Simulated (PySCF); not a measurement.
# FeH₆S₆ (-3): ligand-field states, part 3 of 3

PySCF 2.14.0. Atoms count from 0. The steps go on from the part before.

## 6. Ligand-field states: state-averaged CASSCF (axial bond length × 1.1) in water

Job settings and geometry (Å):

```
{"job": {"kind": "lf", "basis": {"metal": "x2c-TZVPall", "ligand": "x2c-SVPall"}, "nevpt": true, "solvent": "water", "reuse": true}, "charge": -3, "metal": "Fe", "open_shell": "d5"}
Fe     0.000000     0.000000     0.000000
S      0.000000     0.000000     2.623500
H      1.320000     0.000000     2.873500
S      0.000000     0.000000    -2.623500
H     -1.320000     0.000000    -2.873500
S      2.385000     0.000000     0.000000
H      2.635000     1.320000     0.000000
S     -2.385000     0.000000     0.000000
H     -2.635000    -1.320000     0.000000
S      0.000000     2.385000     0.000000
H      0.000000     2.635000     1.320000
S     -0.000000    -2.385000     0.000000
H     -0.000000    -2.635000    -1.320000
```

With the program's defaults for keys left out, this is: state-averaged CASSCF of the metal d shell, SC-NEVPT2 on the averaged canonical orbitals, state-interaction spin-orbit coupling.

The program printed:

```text
basis functions 186, electrons 131, active (5e, 5o)
start from the orbitals of the previous structure
stage 1: DIIS on the effective Fock matrix, level shift 0.30
cycle   1  E = -3665.2109410436  dE = -3.665e+03  max|g| = 1.693e+00
cycle   2  E = -3665.8403882921  dE = -6.294e-01  max|g| = 1.910e-01
cycle   3  E = -3665.6186527869  dE =  2.217e-01  max|g| = 3.538e-01
cycle   4  E = -3665.3098888123  dE =  3.088e-01  max|g| = 5.597e-01
cycle   5  E = -3664.0205180529  dE =  1.289e+00  max|g| = 1.162e+00
cycle   6  E = -3662.6636814074  dE =  1.357e+00  max|g| = 1.614e+00
cycle   7  E = -3661.7922462512  dE =  8.714e-01  max|g| = 1.615e+00
cycle   8  E = -3661.5603097562  dE =  2.319e-01  max|g| = 1.933e+00
cycle   9  E = -3661.6716749729  dE = -1.114e-01  max|g| = 1.643e+00
cycle  10  E = -3662.3777351398  dE = -7.061e-01  max|g| = 1.462e+00
cycle  11  E = -3662.6322120299  dE = -2.545e-01  max|g| = 1.536e+00
cycle  12  E = -3663.2861928432  dE = -6.540e-01  max|g| = 1.345e+00
cycle  13  E = -3663.8913171606  dE = -6.051e-01  max|g| = 1.092e+00
cycle  14  E = -3664.3350797490  dE = -4.438e-01  max|g| = 9.109e-01
cycle  15  E = -3665.5791853672  dE = -1.244e+00  max|g| = 2.429e-01
stage 2: quasi-Newton rotations from the point of smallest gradient
cycle  17  E = -3665.8887935605  dE = -4.841e-02  max|g| = 2.098e-02
cycle  18  E = -3665.8901271134  dE = -1.334e-03  max|g| = 2.979e-02
cycle  19  E = -3665.8906172251  dE = -4.901e-04  max|g| = 9.722e-03
cycle  20  E = -3665.8907313440  dE = -1.141e-04  max|g| = 1.282e-03
cycle  21  E = -3665.8907357419  dE = -4.398e-06  max|g| = 3.092e-04
cycle  22  E = -3665.8907363213  dE = -5.794e-07  max|g| = 7.042e-05
cycle  23  E = -3665.8907363485  dE = -2.725e-08  max|g| = 2.837e-05
cycle  24  E = -3665.8907363547  dE = -6.107e-09  max|g| = 6.395e-06
converged average energy = -3665.8907363547

 mult deg   label        CASSCF/cm-1   NEVPT2/cm-1
   6   1   6Ag                 0.0           0.0
   4   1   4Ag             20081.7        7139.5
   2   1   2Ag             30822.5        8559.8
   2   1   2Ag             30712.1        8587.3
   4   1   4Ag             22110.3        9273.5
   2   1   2Ag             31101.6       10314.0
   4   1   4Ag             22634.4       11029.0
   4   1   4Ag             27608.6       17888.2
   4   1   4Ag             28140.7       19676.9
   2   1   2Ag             34447.3       21582.9
   4   1   4Ag             29980.4       23770.7
   4   1   4Ag             28439.0       23913.5
   2   1   2Ag             36608.7       24042.9
   2   1   2Ag             36446.1       24231.5
   2   1   2Ag             37065.6       24406.7
   2   1   2Ag             37037.0       25946.9
   4   1   4Ag             29134.1       26112.6
   4   1   4Ag             30314.8       27474.2
   2   1   2Ag             39442.9       28049.7
   2   1   2Ag             40062.5       29905.2
   2   1   2Ag             40076.6       30211.5
   4   1   4Ag             36378.1       30731.3
   4   1   4Ag             36528.0       30884.1
   4   1   4Ag             37564.3       30891.4
   4   1   4Ag             36786.3       31941.1
   4   1   4Ag             37768.4       32925.1
   2   1   2Ag             45874.5       33807.2
   2   1   2Ag             42056.3       33843.0
   2   1   2Ag             46418.8       35085.9
   2   1   2Ag             43768.6       36125.5
   2   1   2Ag             48213.8       37207.9
   2   1   2Ag             44412.2       37518.1
   2   1   2Ag             45980.8       37984.8
   2   1   2Ag             48521.0       38484.0
   2   1   2Ag             42602.9       38729.7
   2   1   2Ag             47733.2       39257.3
   2   1   2Ag             47455.0       39706.9
   2   1   2Ag             45269.1       40018.6
   4   1   4Ag             42202.6       41876.9
   2   1   2Ag             52032.0       42064.2
   2   1   2Ag             51866.3       42174.4
   2   1   2Ag             51641.7       42534.3
   4   1   4Ag             42977.2       43060.2
   4   1   4Ag             49750.9       43091.8
   2   1   2Ag             51001.4       43878.5
   2   1   2Ag             53712.0       44998.9
   4   1   4Ag             45491.3       45348.7
   2   1   2Ag             55926.6       46083.3
   2   1   2Ag             56016.9       46302.8
   2   1   2Ag             53105.0       46387.0
   2   1   2Ag             53334.7       46694.0
   2   1   2Ag             54177.2       48608.4
   2   1   2Ag             56431.4       48757.9
   4   1   4Ag             54690.1       49249.7
   4   1   4Ag             54749.1       49292.1
   4   1   4Ag             54917.8       51520.9
   4   1   4Ag             55798.4       51814.9
   2   1   2Ag             56359.0       52538.5
   2   1   2Ag             56660.2       52853.7
   2   1   2Ag             57846.7       53122.7

spin-orbit levels / cm-1
      0.00  x2  6Ag 0.99
      3.85  x2  6Ag 1.00
      9.89  x2  6Ag 1.00
   7071.48  x2  4Ag 0.92 2Ag 0.06
   7164.01  x2  4Ag 0.98
   8192.79  x2  2Ag 0.60 2Ag 0.22 4Ag 0.11
   8792.37  x2  2Ag 0.64 2Ag 0.23 4Ag 0.09
   9372.47  x2  4Ag 0.92 2Ag 0.07
   9444.00  x2  4Ag 0.86 2Ag 0.11
  10367.32  x2  2Ag 0.89 4Ag 0.06
  11117.15  x2  4Ag 0.95 2Ag 0.03
  11155.82  x2  4Ag 0.94 2Ag 0.03
  17904.11  x2  4Ag 0.99
  17918.66  x2  4Ag 1.00
  19703.68  x2  4Ag 0.99
  19717.30  x2  4Ag 0.99
  21578.80  x2  2Ag 0.99
  23633.86  x2  4Ag 0.71 2Ag 0.27
  23739.22  x2  4Ag 0.64 2Ag 0.19 2Ag 0.10
  23793.83  x2  4Ag 0.91 4Ag 0.07
  23857.61  x2  4Ag 0.88 2Ag 0.05 2Ag 0.03
  24233.38  x2  2Ag 0.66 4Ag 0.26 2Ag 0.05
  24383.79  x2  2Ag 0.64 4Ag 0.23 2Ag 0.06
  24561.90  x2  2Ag 0.81 4Ag 0.13 2Ag 0.05
  25869.67  x2  2Ag 0.61 4Ag 0.36
  26148.14  x2  4Ag 0.98
  26287.89  x2  4Ag 0.62 2Ag 0.36
  27460.48  x2  4Ag 0.93 2Ag 0.06
  27520.59  x2  4Ag 0.99
  28146.74  x2  2Ag 0.91 4Ag 0.07
```

It took 41 s on 1 thread of Arm Neoverse N1, shared host; peak memory 0.57 GiB.

Warnings kept with the result: strongly covalent, metal-shell active space is small for this complex.

From this job:

```csv
quantity,value
spin-orbit constant ζ,409 cm⁻¹
```

Powder susceptibility:

```csv
T (K),χT (cm³ K/mol),μ(eff)
2,3.710,5.45
20,4.357,5.90
100,4.377,5.92
300,4.378,5.92
```

## 7. Ligand-field states: state-averaged CASSCF (axial bond length × 1.2) in water

The job, as its differences from that of step 6:

```diff
@@ -2,6 +2,6 @@
 Fe     0.000000     0.000000     0.000000
-S      0.000000     0.000000     2.623500
-H      1.320000     0.000000     2.873500
-S      0.000000     0.000000    -2.623500
-H     -1.320000     0.000000    -2.873500
+S      0.000000     0.000000     2.862000
+H      1.320000     0.000000     3.112000
+S      0.000000     0.000000    -2.862000
+H     -1.320000     0.000000    -3.112000
 S      2.385000     0.000000     0.000000
```

With the program's defaults for keys left out, this is: state-averaged CASSCF of the metal d shell, SC-NEVPT2 on the averaged canonical orbitals, state-interaction spin-orbit coupling.

The program printed:

```text
basis functions 186, electrons 131, active (5e, 5o)
start from the orbitals of the previous structure
stage 1: DIIS on the effective Fock matrix, level shift 0.30
cycle   1  E = -3664.5628157325  dE = -3.665e+03  max|g| = 2.404e+00
cycle   2  E = -3665.7110474980  dE = -1.148e+00  max|g| = 2.142e-01
cycle   3  E = -3665.7239263334  dE = -1.288e-02  max|g| = 3.708e-01
cycle   4  E = -3665.8002885039  dE = -7.636e-02  max|g| = 2.268e-01
cycle   5  E = -3665.7695932978  dE =  3.070e-02  max|g| = 2.400e-01
cycle   6  E = -3665.6871129859  dE =  8.248e-02  max|g| = 3.057e-01
cycle   7  E = -3665.4681581377  dE =  2.190e-01  max|g| = 5.035e-01
cycle   8  E = -3665.0020897408  dE =  4.661e-01  max|g| = 8.194e-01
cycle   9  E = -3663.7172039452  dE =  1.285e+00  max|g| = 1.367e+00
cycle  10  E = -3662.7364570186  dE =  9.807e-01  max|g| = 1.624e+00
cycle  11  E = -3662.3246005682  dE =  4.119e-01  max|g| = 1.751e+00
cycle  12  E = -3662.2158476485  dE =  1.088e-01  max|g| = 1.819e+00
cycle  13  E = -3662.0471101710  dE =  1.687e-01  max|g| = 1.852e+00
cycle  14  E = -3661.4424093522  dE =  6.047e-01  max|g| = 2.129e+00
cycle  15  E = -3660.5915375898  dE =  8.509e-01  max|g| = 2.166e+00
stage 2: quasi-Newton rotations from the point of smallest gradient
cycle  17  E = -3665.8578606383  dE = -1.468e-01  max|g| = 1.220e-01
cycle  19  E = -3665.8828270014  dE = -2.497e-02  max|g| = 7.836e-02
cycle  20  E = -3665.8926235126  dE = -9.797e-03  max|g| = 1.650e-02
cycle  21  E = -3665.8932824700  dE = -6.590e-04  max|g| = 8.257e-03
cycle  22  E = -3665.8933738232  dE = -9.135e-05  max|g| = 4.002e-03
cycle  23  E = -3665.8933843061  dE = -1.048e-05  max|g| = 1.032e-03
cycle  24  E = -3665.8933855554  dE = -1.249e-06  max|g| = 7.543e-04
cycle  25  E = -3665.8933857624  dE = -2.070e-07  max|g| = 1.810e-04
cycle  26  E = -3665.8933857969  dE = -3.451e-08  max|g| = 1.157e-04
cycle  27  E = -3665.8933858057  dE = -8.819e-09  max|g| = 5.485e-05
cycle  28  E = -3665.8933858073  dE = -1.576e-09  max|g| = 2.279e-05
cycle  29  E = -3665.8933858077  dE = -3.774e-10  max|g| = 1.489e-05
cycle  30  E = -3665.8933858077  dE = -6.730e-11  max|g| = 3.722e-06
converged average energy = -3665.8933858077

 mult deg   label        CASSCF/cm-1   NEVPT2/cm-1
   6   1   6Ag                 0.0           0.0
   4   1   4Ag             19550.1        5754.8
   4   1   4Ag             21472.0        7049.3
   4   1   4Ag             22237.0        9845.5
   2   1   2Ag             32418.8       12010.0
   2   1   2Ag             32332.8       12252.8
   2   1   2Ag             32745.7       14460.5
   4   1   4Ag             25926.3       18559.7
   2   1   2Ag             34359.8       20746.6
   4   1   4Ag             29425.6       22387.2
   2   1   2Ag             36496.4       22698.3
   2   1   2Ag             36553.7       22816.3
   2   1   2Ag             37077.6       24072.1
   4   1   4Ag             29987.3       24541.7
   4   1   4Ag             28951.9       25727.6
   2   1   2Ag             37945.6       26659.2
   2   1   2Ag             40002.3       27343.0
   4   1   4Ag             31316.5       27627.9
   4   1   4Ag             30911.8       28253.0
   2   1   2Ag             39280.1       29176.3
   2   1   2Ag             40960.5       30381.0
   4   1   4Ag             36633.3       31324.6
   4   1   4Ag             36474.5       31575.3
   4   1   4Ag             36269.0       31699.5
   2   1   2Ag             41644.6       31862.5
   4   1   4Ag             38900.4       32649.7
   4   1   4Ag             38085.9       33388.9
   2   1   2Ag             42563.4       33957.0
   2   1   2Ag             46325.1       35827.2
   2   1   2Ag             46744.9       36800.2
   2   1   2Ag             44523.9       36920.9
   2   1   2Ag             45594.5       37469.5
   2   1   2Ag             43319.9       37747.8
   4   1   4Ag             40728.8       38121.8
   2   1   2Ag             46337.7       38138.7
   2   1   2Ag             48054.1       38317.2
   2   1   2Ag             43147.3       38858.0
   2   1   2Ag             48159.1       39310.7
   2   1   2Ag             48245.8       40081.6
   2   1   2Ag             51245.2       40094.8
   4   1   4Ag             41605.4       40504.6
   2   1   2Ag             49158.9       41798.7
   2   1   2Ag             52883.8       44761.5
   4   1   4Ag             46283.2       46076.2
   2   1   2Ag             53637.3       46126.3
   2   1   2Ag             53689.6       46153.2
   2   1   2Ag             53911.2       47192.6
   2   1   2Ag             54225.9       47565.9
   2   1   2Ag             54023.3       47586.0
   4   1   4Ag             53236.3       47743.1
   4   1   4Ag             54563.6       48485.3
   2   1   2Ag             57552.5       48584.0
   4   1   4Ag             54910.9       48701.8
   2   1   2Ag             57314.8       49205.9
   4   1   4Ag             54457.8       49652.8
   2   1   2Ag             56906.7       50514.4
   2   1   2Ag             55150.4       51041.1
   2   1   2Ag             55999.4       51142.9
   4   1   4Ag             56290.5       52772.8
   2   1   2Ag             58526.5       53479.3

spin-orbit levels / cm-1
      0.00  x2  6Ag 0.99
      6.40  x2  6Ag 0.99
     16.29  x2  6Ag 1.00
   5779.07  x2  4Ag 0.98
   5800.40  x2  4Ag 0.98
   7057.82  x2  4Ag 0.99
   7116.65  x2  4Ag 0.98
   9810.59  x2  4Ag 0.96 2Ag 0.03
   9899.22  x2  4Ag 0.99
  11961.74  x2  2Ag 0.63 2Ag 0.33
  12452.77  x2  2Ag 0.66 2Ag 0.33
  14520.76  x2  2Ag 0.99
  18582.59  x2  4Ag 0.99
  18589.45  x2  4Ag 0.99
  20759.77  x2  2Ag 0.99
  22383.84  x2  4Ag 0.92 2Ag 0.04 2Ag 0.04
  22414.27  x2  4Ag 0.97
  22747.10  x2  2Ag 0.91 4Ag 0.06
  22854.26  x2  2Ag 0.93 4Ag 0.04
  24014.87  x2  2Ag 0.82 4Ag 0.16
  24586.50  x2  4Ag 0.99
  24689.92  x2  4Ag 0.84 2Ag 0.15
  25717.68  x2  4Ag 0.96
  25756.83  x2  4Ag 0.99
  26713.53  x2  2Ag 0.97
  27400.10  x2  2Ag 0.95
  27657.62  x2  4Ag 1.00
  27682.26  x2  4Ag 0.99
  28302.67  x2  4Ag 0.98
  28311.26  x2  4Ag 0.99
```

Run time: 47 s. Hardware: 1 thread of Arm Neoverse N1, shared host; peak memory 0.57 GiB.

Warnings kept with the result: strongly covalent, metal-shell active space is small for this complex.

From this job:

```csv
quantity,value
spin-orbit constant ζ,410 cm⁻¹
```

Powder susceptibility:

```csv
T (K),χT (cm³ K/mol),μ(eff)
2,3.386,5.20
20,4.323,5.88
100,4.372,5.91
300,4.374,5.92
```

## 8. Ligand field across the series

From the NEVPT2 states (cm⁻¹; the spread is that of the fitted one-electron ligand-field levels):

```csv
step,setting,ground state,next state,orbital spread,Racah B,ζ,"μ(eff), 300 K"
2,as given,6Ag,2Eg at 3550,16647,964,405,5.92
3,axial bond length × 0.9,2Ag,2Ag at 3284,23962,986,396,2.11
4,axial bond length × 0.95,2Ag,6Ag at 845,19869,974,402,2.64
5,axial bond length × 1.05,6Ag,2Ag at 6254,17570,966,407,5.92
6,axial bond length × 1.1,6Ag,4Ag at 7140,18650,968,409,5.92
7,axial bond length × 1.2,6Ag,4Ag at 5755,20528,985,410,5.92
```

## 9. Outcome

The summary covers parts 1 to 3.

| quantity | value |
| --- | --- |
| spin-orbit constant ζ (step 2, state-averaged CASSCF in water) | 405 cm⁻¹ |
| ground multiplicity, μ(eff) at 300 K (step 2, 6 donors at 2.38 Å) | 6, 5.92 μB |
| ground multiplicity, μ(eff) at 300 K (step 3, 6 donors at 2.15 to 2.38 Å) | 2, 2.11 μB |
| ground multiplicity, μ(eff) at 300 K (step 4, 6 donors at 2.27 to 2.38 Å) | 2, 2.64 μB |
| ground multiplicity, μ(eff) at 300 K (step 5, 6 donors at 2.38 to 2.50 Å) | 6, 5.92 μB |
| ground multiplicity, μ(eff) at 300 K (step 6, 6 donors at 2.38 to 2.62 Å) | 6, 5.92 μB |
| ground multiplicity, μ(eff) at 300 K (step 7, 6 donors at 2.38 to 2.86 Å) | 6, 5.92 μB |

In step 2, χT goes from 4.36 at 2 K to 4.38 cm³ K/mol at 300 K: nearly flat, so one level governs the whole range. In step 3 the ground spin is not settled: NEVPT2 puts multiplicity 2 lowest, 4994 cm⁻¹ below multiplicity 4, and CASSCF favours 6. In step 4 the ground spin is not settled: NEVPT2 puts multiplicity 2 lowest, 845 cm⁻¹ below multiplicity 6, and CASSCF favours 6. The spread of the ligand-field levels runs from 16647 cm⁻¹ (as given) to 23962 cm⁻¹ (axial bond length × 0.9); μ(eff) at 300 K: 2.11 to 5.92 μB; the ground multiplicity changes (6, 2). The bonding is strongly covalent, and an active space of the metal's shell alone is small for it, so these values are rough.
